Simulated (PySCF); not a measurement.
# HLaO2 with other numerical set-ups

Aim: see how much the energy and properties of HLaO2 depend on the numerical set-up.

Computed with PySCF 2.14.0. Level: method and basis as typed in the scripts.

4 further runs of the same task are left out: 1 for a known fault of the program, 3 that didn't finish.

## 1. Where the work starts

HLaO2: 4 atoms, charge 0, spin multiplicity 1.

Bond lengths: La1–O2 1.991 Å, La1–O3 2.269 Å, O3–H4 0.986 Å. Angles: O2–La1–O3 110.3°, La1–O3–H4 138.1°.

Coordinates:

```mol
HLaO2
  3D, bonds by distance, orders not assigned

  4  3  0  0  0  0  0  0  0  0999 V2000
    0.0451   -0.0837   -0.2297 La  0  0
    1.5967    0.2709    0.9669 O   0  0
   -1.8989    0.3866    0.8428 O   0  0
   -2.1881    0.7140    1.7263 H   0  0
  1  2  8  0
  1  3  8  0
  3  4  8  0
M  END
```

## 2. The base run

Contents of input.py:

```python
from pyscf import gto, scf
from pyscf.geomopt.geometric_solver import optimize

mol = gto.M(
    atom='La 0.0451 -0.0837 -0.2297; O 1.5967 0.2709 0.9669; O -1.8989 0.3866 0.8428; H -2.1881 0.714 1.7263',
    basis='sbkjc',
    ecp={'La': 'sbkjc', 'O': 'sbkjc'},
    charge=0,
    spin=0,
    verbose=4,
)
mf = scf.UHF(mol)
mf.level_shift = 0.3
mf.kernel()
mol_eq = optimize(mf, maxsteps=30)
print('optimised geometry (angstrom)')
print(mol_eq.tostring('raw'))
print('orbital energies (hartree):', [e[max(0, n-3):n+3].round(4) for e, n in zip(mf.mo_energy, mol.nelec)])
```

Command:

```sh
OMP_NUM_THREADS=1 python input.py
```

The log of this run is left out.

It gives: at the starting geometry E(SCF) = -63.084108 Eh; the optimisation lowers the energy by 0.129 eV.

## 3. Crenbl

Variant 1 changes basis set: sbkjc → crenbl. The core potential changes with it: totals don't compare.

input.py: that of step 2 with these lines changed.

```diff
@@ -5,4 +5,4 @@
     atom='La 0.0451 -0.0837 -0.2297; O 1.5967 0.2709 0.9669; O -1.8989 0.3866 0.8428; H -2.1881 0.714 1.7263',
-    basis='sbkjc',
-    ecp={'La': 'sbkjc', 'O': 'sbkjc'},
+    basis='crenbl',
+    ecp={'La': 'crenbl', 'O': 'crenbl'},
     charge=0,
```

Command:

```sh
OMP_NUM_THREADS=1 python input.py
```

The log of the run:

```text
PySCF version 2.14.0

[INPUT] verbose = 4
[INPUT] num. atoms = 4
[INPUT] num. electrons = 24
[INPUT] charge = 0
[INPUT] spin (= nelec alpha-beta = 2S) = 0
[INPUT] symmetry False subgroup None
[INPUT] Mole.unit = angstrom
[INPUT] Symbol           X                Y                Z      unit          X                Y                Z       unit  Magmom
[INPUT]  1 La     0.045100000000  -0.083700000000  -0.229700000000 AA    0.085226648218  -0.158170076626  -0.434070090813 Bohr   0.0
[INPUT]  2 O      1.596700000000   0.270900000000   0.966900000000 AA    3.017325703093   0.511926807145   1.827176189842 Bohr   0.0
[INPUT]  3 O     -1.898900000000   0.386600000000   0.842800000000 AA   -3.588400937937   0.730568119757   1.592661177783 Bohr   0.0
[INPUT]  4 H     -2.188100000000   0.714000000000   1.726300000000 AA   -4.134909733161   1.349264452939   3.262234208837 Bohr   0.0

nuclear repulsion = 44.30449718535
number of shells = 34
number of NR pGTOs = 76
number of NR cGTOs = 76
basis = crenbl
ecp = {'La': 'crenbl', 'O': 'crenbl'}

******** <class 'pyscf.scf.uhf.UHF'> ********
method = UHF
initial guess = minao
damping factor = 0
level_shift factor = 0.3
DIIS = <class 'pyscf.scf.diis.CDIIS'>
diis_start_cycle = 1
diis_space = 8
diis_damp = 0
SCF conv_tol = 1e-09
SCF conv_tol_grad = None
SCF max_cycles = 50
direct_scf = True
direct_scf_tol = 1e-13
number electrons alpha = 12  beta = 12
Set gradient conv threshold to 3.16228e-05
init E= -44.0806776879498
[... the frontier-level lines of each cycle are left out ...]
cycle= 1 E= -62.6632003971798  delta_E= -18.6  |g|= 1.17  |ddm|= 62.7
cycle= 2 E= -62.9819971222705  delta_E= -0.319  |g|= 0.633  |ddm|= 2.78
cycle= 3 E= -63.1219802508979  delta_E= -0.14  |g|= 0.0748  |ddm|= 1.66
cycle= 4 E= -63.1258089453565  delta_E= -0.00383  |g|= 0.0317  |ddm|= 0.346
cycle= 5 E= -63.12688156699  delta_E= -0.00107  |g|= 0.0145  |ddm|= 0.169
cycle= 6 E= -63.1273841206068  delta_E= -0.000503  |g|= 0.00855  |ddm|= 0.155
cycle= 7 E= -63.1276112251185  delta_E= -0.000227  |g|= 0.00479  |ddm|= 0.138
cycle= 8 E= -63.1276994271807  delta_E= -8.82e-05  |g|= 0.0027  |ddm|= 0.0848
cycle= 9 E= -63.1277264092915  delta_E= -2.7e-05  |g|= 0.0015  |ddm|= 0.0348
cycle= 10 E= -63.1277353534996  delta_E= -8.94e-06  |g|= 0.000851  |ddm|= 0.0179
cycle= 11 E= -63.1277381501587  delta_E= -2.8e-06  |g|= 0.000507  |ddm|= 0.00925
cycle= 12 E= -63.1277391989977  delta_E= -1.05e-06  |g|= 0.000286  |ddm|= 0.00595
cycle= 13 E= -63.1277395400105  delta_E= -3.41e-07  |g|= 0.000169  |ddm|= 0.00259
cycle= 14 E= -63.1277396582161  delta_E= -1.18e-07  |g|= 0.000111  |ddm|= 0.00135
cycle= 15 E= -63.1277397094393  delta_E= -5.12e-08  |g|= 7.05e-05  |ddm|= 0.000599
cycle= 16 E= -63.1277397324559  delta_E= -2.3e-08  |g|= 4.73e-05  |ddm|= 0.00037
cycle= 17 E= -63.1277397443831  delta_E= -1.19e-08  |g|= 3.31e-05  |ddm|= 0.000287
cycle= 18 E= -63.1277397512326  delta_E= -6.85e-09  |g|= 2.45e-05  |ddm|= 0.00023
cycle= 19 E= -63.1277397556303  delta_E= -4.4e-09  |g|= 1.76e-05  |ddm|= 0.000198
cycle= 20 E= -63.1277397573542  delta_E= -1.72e-09  |g|= 1.34e-05  |ddm|= 0.000106
cycle= 21 E= -63.1277397584394  delta_E= -1.09e-09  |g|= 9.74e-06  |ddm|= 0.000105
cycle= 22 E= -63.127739758718  delta_E= -2.79e-10  |g|= 6.01e-06  |ddm|= 4.86e-05
Extra cycle  E= -63.1277397587824  delta_E= -6.44e-11  |g|= 2.9e-06  |ddm|= 1.68e-05
converged SCF energy = -63.1277397587824  <S^2> = 1.483313e-09  2S+1 = 1
Create scanner for <class 'pyscf.grad.uhf.Gradients'>
Create scanner for <class 'pyscf.scf.uhf.UHF'>
input.py

Current date and time:

#|     Arguments passed to driver run_optimizer():      |#
logIni                    <dir>
maxiter                   30
----------------------------------------------------------
Custom engine selected.
Bonds will be generated from interatomic distances less than 1.20 times sum of covalent radii
12 internal coordinates being used (instead of 12 Cartesians)
Internal coordinate system (atoms numbered from 1):
Distance 1-2
Distance 1-3
Distance 3-4
Angle 2-1-3
Angle 1-3-4
Dihedral 2-1-3-4
Translation-X 1-4
Translation-Y 1-4
Translation-Z 1-4
Rotation-A 1-4
Rotation-B 1-4
Rotation-C 1-4
> ===== Optimization Info: ====
> Job type: Energy minimization
> Maximum number of optimization cycles: 30
> Initial / maximum trust radius (Angstrom): 0.100 / 0.300
> Convergence Criteria:
> Will converge when all 5 criteria are reached:
>  |Delta-E| < 1.00e-06
>  RMS-Grad  < 3.00e-04
>  Max-Grad  < 4.50e-04
>  RMS-Disp  < 1.20e-03
>  Max-Disp  < 1.80e-03
> === End Optimization Info ===

Geometry optimization cycle 1
Cartesian coordinates (Angstrom)
 Atom        New coordinates             dX        dY        dZ
  La   0.045100  -0.083700  -0.229700    0.000000  0.000000  0.000000
   O   1.596700   0.270900   0.966900    0.000000  0.000000  0.000000
   O  -1.898900   0.386600   0.842800    0.000000  0.000000  0.000000
   H  -2.188100   0.714000   1.726300    0.000000  0.000000  0.000000

WARN: Mole.unit (angstrom) is changed to Bohr

New geometry
   1 La     0.045100000000  -0.083700000000  -0.229700000000 AA    0.085226648218  -0.158170076626  -0.434070090813 Bohr
   2 O      1.596700000000   0.270900000000   0.966900000000 AA    3.017325703093   0.511926807145   1.827176189842 Bohr
   3 O     -1.898900000000   0.386600000000   0.842800000000 AA   -3.588400937937   0.730568119757   1.592661177783 Bohr
   4 H     -2.188100000000   0.714000000000   1.726300000000 AA   -4.134909733161   1.349264452939   3.262234208837 Bohr

******** <class 'pyscf.scf.hf.UHF_Scanner'> ********
method = UHF_Scanner
initial guess = minao
damping factor = 0
level_shift factor = 0.3
DIIS = <class 'pyscf.scf.diis.CDIIS'>
diis_start_cycle = 1
diis_space = 8
diis_damp = 0
SCF conv_tol = 1e-09
SCF conv_tol_grad = None
SCF max_cycles = 50
direct_scf = True
direct_scf_tol = 1e-13
number electrons alpha = 12  beta = 12
Set gradient conv threshold to 3.16228e-05
init E= -63.1277397587824
cycle= 1 E= -63.1277397587957  delta_E= -1.33e-11  |g|= 2.06e-06  |ddm|= 6.9e-06
Extra cycle  E= -63.1277397588076  delta_E= -1.19e-11  |g|= 1.56e-06  |ddm|= 7.58e-06
converged SCF energy = -63.1277397588076  <S^2> = 9.3938013e-10  2S+1 = 1

******** <class 'pyscf.grad.rhf.Gradients_Scanner'> for <class 'pyscf.scf.hf.UHF_Scanner'> ********
unit = Eh/Bohr
--------------- UHF_Scanner gradients ---------------
         x                y                z
0 La     0.0005897114    -0.0045329134    -0.0126695532
1 O     0.0076917072     0.0026666271     0.0084870101
2 O    -0.0028351587    -0.0100972458    -0.0287609956
3 H    -0.0054462599     0.0119635321     0.0329435386
----------------------------------------------
cycle 1: E = -63.1277397588  dE = -63.1277  norm(grad) = 0.0501494
[... 109 lines left out ...]
cycle= 2 E= -63.1322035245028  delta_E= -6.21e-07  |g|= 0.000367  |ddm|= 0.00168
cycle= 3 E= -63.1322037383968  delta_E= -2.14e-07  |g|= 0.000235  |ddm|= 0.0013
cycle= 4 E= -63.1322038187027  delta_E= -8.03e-08  |g|= 0.000107  |ddm|= 0.00106
cycle= 5 E= -63.1322038490846  delta_E= -3.04e-08  |g|= 5.69e-05  |ddm|= 0.000636
cycle= 6 E= -63.1322038589849  delta_E= -9.9e-09  |g|= 3.25e-05  |ddm|= 0.000439
cycle= 7 E= -63.1322038624416  delta_E= -3.46e-09  |g|= 1.77e-05  |ddm|= 0.000265
cycle= 8 E= -63.1322038636389  delta_E= -1.2e-09  |g|= 9.39e-06  |ddm|= 0.000182
cycle= 9 E= -63.1322038639763  delta_E= -3.37e-10  |g|= 5.3e-06  |ddm|= 9.67e-05
Extra cycle  E= -63.1322038640824  delta_E= -1.06e-10  |g|= 2.68e-06  |ddm|= 4.93e-05
converged SCF energy = -63.1322038640824  <S^2> = -4.2632564e-14  2S+1 = 1

******** <class 'pyscf.grad.rhf.Gradients_Scanner'> for <class 'pyscf.scf.hf.UHF_Scanner'> ********
unit = Eh/Bohr
--------------- UHF_Scanner gradients ---------------
         x                y                z
0 La     0.0001857053     0.0001053029     0.0003198609
1 O    -0.0001079774    -0.0000711039    -0.0002137938
2 O    -0.0001143719    -0.0000358059    -0.0001150978
3 H     0.0000366440     0.0000016069     0.0000090307
----------------------------------------------
cycle 7: E = -63.1322038641  dE = -5.82385e-06  norm(grad) = 0.00048923
Step    6 : Displace = 2.506e-03/3.045e-03 (rms/max) Trust = 2.828e-01 (=) Grad = 2.446e-04/3.846e-04 (rms/max) E (change) = -63.1322038641 (-5.824e-06) Quality = 1.233
Hessian Eigenvalues: 2.30000e-02 2.74080e-02 5.00000e-02 ... 2.27269e-01 3.40288e-01 6.40597e-01

Geometry optimization cycle 8
Cartesian coordinates (Angstrom)
 Atom        New coordinates             dX        dY        dZ
  La   0.055080  -0.053409  -0.143250   -0.000636 -0.000683 -0.002002
   O   1.740379   0.224176   0.853990   -0.002758  0.000746  0.001743
   O  -1.817443   0.424380   0.959535    0.001373 -0.000105 -0.000120
   H  -2.423217   0.692653   1.636025    0.002022  0.000042  0.000379
New geometry
   1 La     0.055080282341  -0.053408613481  -0.143250151570 AA    0.104086648488  -0.100927652171  -0.270703553770 Bohr
   2 O      1.740379378050   0.224176125263   0.853989572653 AA    3.288840377356   0.423631480414   1.613806405549 Bohr
   3 O     -1.817443073677   0.424379648582   0.959535361943 AA   -3.434469656237   0.801961308659   1.813259040907 Bohr
   4 H     -2.423216586721   0.692652839639   1.636025216982 AA   -4.579215689405   1.308924166319   3.091639592978 Bohr

******** <class 'pyscf.scf.hf.UHF_Scanner'> ********
method = UHF_Scanner
initial guess = minao
damping factor = 0
level_shift factor = 0.3
DIIS = <class 'pyscf.scf.diis.CDIIS'>
diis_start_cycle = 1
diis_space = 8
diis_damp = 0
SCF conv_tol = 1e-09
SCF conv_tol_grad = None
SCF max_cycles = 50
direct_scf = True
direct_scf_tol = 1e-13
number electrons alpha = 12  beta = 12
Set gradient conv threshold to 3.16228e-05
init E= -63.1322712589979
cycle= 1 E= -63.1322037472425  delta_E= 6.75e-05  |g|= 0.000743  |ddm|= 0.00626
cycle= 2 E= -63.1322045540642  delta_E= -8.07e-07  |g|= 0.000419  |ddm|= 0.00157
cycle= 3 E= -63.1322048919321  delta_E= -3.38e-07  |g|= 0.000254  |ddm|= 0.00168
cycle= 4 E= -63.1322050015325  delta_E= -1.1e-07  |g|= 0.000107  |ddm|= 0.000655
cycle= 5 E= -63.1322050325731  delta_E= -3.1e-08  |g|= 5.84e-05  |ddm|= 0.000512
cycle= 6 E= -63.1322050423484  delta_E= -9.78e-09  |g|= 3.17e-05  |ddm|= 0.000322
cycle= 7 E= -63.1322050456479  delta_E= -3.3e-09  |g|= 1.65e-05  |ddm|= 0.000201
cycle= 8 E= -63.1322050466358  delta_E= -9.88e-10  |g|= 8.37e-06  |ddm|= 0.000113
Extra cycle  E= -63.1322050468934  delta_E= -2.58e-10  |g|= 4.29e-06  |ddm|= 5.45e-05
converged SCF energy = -63.1322050468934  <S^2> = -6.0396133e-14  2S+1 = 1

******** <class 'pyscf.grad.rhf.Gradients_Scanner'> for <class 'pyscf.scf.hf.UHF_Scanner'> ********
unit = Eh/Bohr
--------------- UHF_Scanner gradients ---------------
         x                y                z
0 La    -0.0000786856     0.0000397510     0.0001015688
1 O     0.0000312840    -0.0000099876    -0.0000240394
2 O     0.0000199067    -0.0000286713    -0.0000778432
3 H     0.0000274949    -0.0000010921     0.0000003138
----------------------------------------------
cycle 8: E = -63.1322050469  dE = -1.18281e-06  norm(grad) = 0.000166671
Step    7 : Displace = 2.357e-03/3.362e-03 (rms/max) Trust = 3.000e-01 (+) Grad = 8.334e-05/1.345e-04 (rms/max) E (change) = -63.1322050469 (-1.183e-06) Quality = 1.226
Hessian Eigenvalues: 2.30000e-02 2.73371e-02 4.99976e-02 ... 2.08169e-01 3.43987e-01 6.40049e-01

Geometry optimization cycle 9
Cartesian coordinates (Angstrom)
 Atom        New coordinates             dX        dY        dZ
  La   0.055067  -0.053649  -0.143927   -0.000014 -0.000240 -0.000677
   O   1.739602   0.224349   0.854375   -0.000778  0.000173  0.000386
   O  -1.816919   0.424444   0.959784    0.000524  0.000065  0.000248
   H  -2.422949   0.692656   1.636068    0.000267  0.000003  0.000043
New geometry
   1 La     0.055066747393  -0.053648939761  -0.143927337272 AA    0.104061071144  -0.101381803021  -0.271983249282 Bohr
   2 O      1.739601510687   0.224348985197   0.854375489510 AA    3.287370421078   0.423958138347   1.614535682716 Bohr
   3 O     -1.816919090625   0.424444198191   0.959783622060 AA   -3.433479471775   0.802083289742   1.813728184537 Bohr
   4 H     -2.422949167460   0.692655756375   1.636068225708 AA   -4.578710340242   1.308929678153   3.091720867692 Bohr

******** <class 'pyscf.scf.hf.UHF_Scanner'> ********
method = UHF_Scanner
initial guess = minao
damping factor = 0
level_shift factor = 0.3
DIIS = <class 'pyscf.scf.diis.CDIIS'>
diis_start_cycle = 1
diis_space = 8
diis_damp = 0
SCF conv_tol = 1e-09
SCF conv_tol_grad = None
SCF max_cycles = 50
direct_scf = True
direct_scf_tol = 1e-13
number electrons alpha = 12  beta = 12
Set gradient conv threshold to 3.16228e-05
init E= -63.1322577568805
cycle= 1 E= -63.1322050451213  delta_E= 5.27e-05  |g|= 0.000236  |ddm|= 0.00182
cycle= 2 E= -63.1322051222  delta_E= -7.71e-08  |g|= 0.000135  |ddm|= 0.000514
cycle= 3 E= -63.1322051515153  delta_E= -2.93e-08  |g|= 8.95e-05  |ddm|= 0.000433
cycle= 4 E= -63.1322051648797  delta_E= -1.34e-08  |g|= 3.64e-05  |ddm|= 0.000211
cycle= 5 E= -63.1322051684176  delta_E= -3.54e-09  |g|= 1.95e-05  |ddm|= 0.000146
cycle= 6 E= -63.1322051695432  delta_E= -1.13e-09  |g|= 1.04e-05  |ddm|= 9.6e-05
cycle= 7 E= -63.1322051698976  delta_E= -3.54e-10  |g|= 5.37e-06  |ddm|= 5.25e-05
Extra cycle  E= -63.1322051699928  delta_E= -9.52e-11  |g|= 3.08e-06  |ddm|= 2.56e-05
converged SCF energy = -63.1322051699928  <S^2> = -3.5527137e-14  2S+1 = 1

******** <class 'pyscf.grad.rhf.Gradients_Scanner'> for <class 'pyscf.scf.hf.UHF_Scanner'> ********
unit = Eh/Bohr
--------------- UHF_Scanner gradients ---------------
         x                y                z
0 La    -0.0000258174     0.0000054996     0.0000120745
1 O     0.0000086452     0.0000005063     0.0000025528
2 O     0.0000103201    -0.0000043258    -0.0000106694
3 H     0.0000068522    -0.0000016801    -0.0000039579
----------------------------------------------
cycle 9: E = -63.13220517  dE = -1.23099e-07  norm(grad) = 3.50512e-05
Step    8 : Displace = 6.539e-04/9.047e-04 (rms/max) Trust = 3.000e-01 (=) Grad = 1.753e-05/2.903e-05 (rms/max) E (change) = -63.1322051700 (-1.231e-07) Quality = 1.123
Hessian Eigenvalues: 2.30000e-02 2.73371e-02 4.99976e-02 ... 2.08169e-01 3.43987e-01 6.40049e-01
Converged! =D

    #| If this code has benefited your research, please support us by citing: |#
    #| Wang, L.-P.; Song, C.C. (2016) "Geometry optimization made simple with |#
    #| translation and rotation coordinates", J. Chem, Phys. 144, 214108.     |#
    #|                                     |#
optimised geometry (angstrom)
La          0.05506675       -0.05364894       -0.14392734
O           1.73960151        0.22434899        0.85437549
O          -1.81691909        0.42444420        0.95978362
H          -2.42294917        0.69265576        1.63606823
orbital energies (hartree): [array([-0.3569, -0.3542, -0.3434, -0.0154,  0.0195,  0.0389]), array([-0.3569, -0.3542, -0.3434, -0.0154,  0.0195,  0.0389])]
```

Wall time 30 s (1 thread of Arm Neoverse N1, shared host); peak memory 0.2 GiB.

Result: at the starting geometry E(SCF) = -63.127740 Eh; the optimisation lowers the energy by 0.122 eV.

Along the way:

| step | energy from step 1 (hartree) |
| --- | --- |
| 1 | 0.000000 |
| 2 | -0.001842 |
| 3 | -0.003022 |
| 4 | -0.003810 |
| 5 | -0.004449 |
| 6 | -0.004458 |
| 7 | -0.004464 |
| 8 | -0.004465 |
| 9 | -0.004465 |

Close pairs (by a distance rule), those that changed most:

| bond | before (Å) | after (Å) | change (Å) |
| --- | --- | --- | --- |
| La1–O3 | 2.269 | 2.225 | -0.044 |
| O3–H4 | 0.986 | 0.947 | -0.039 |
| La1–O2 | 1.991 | 1.978 | -0.013 |

[end of part 1 of 3]
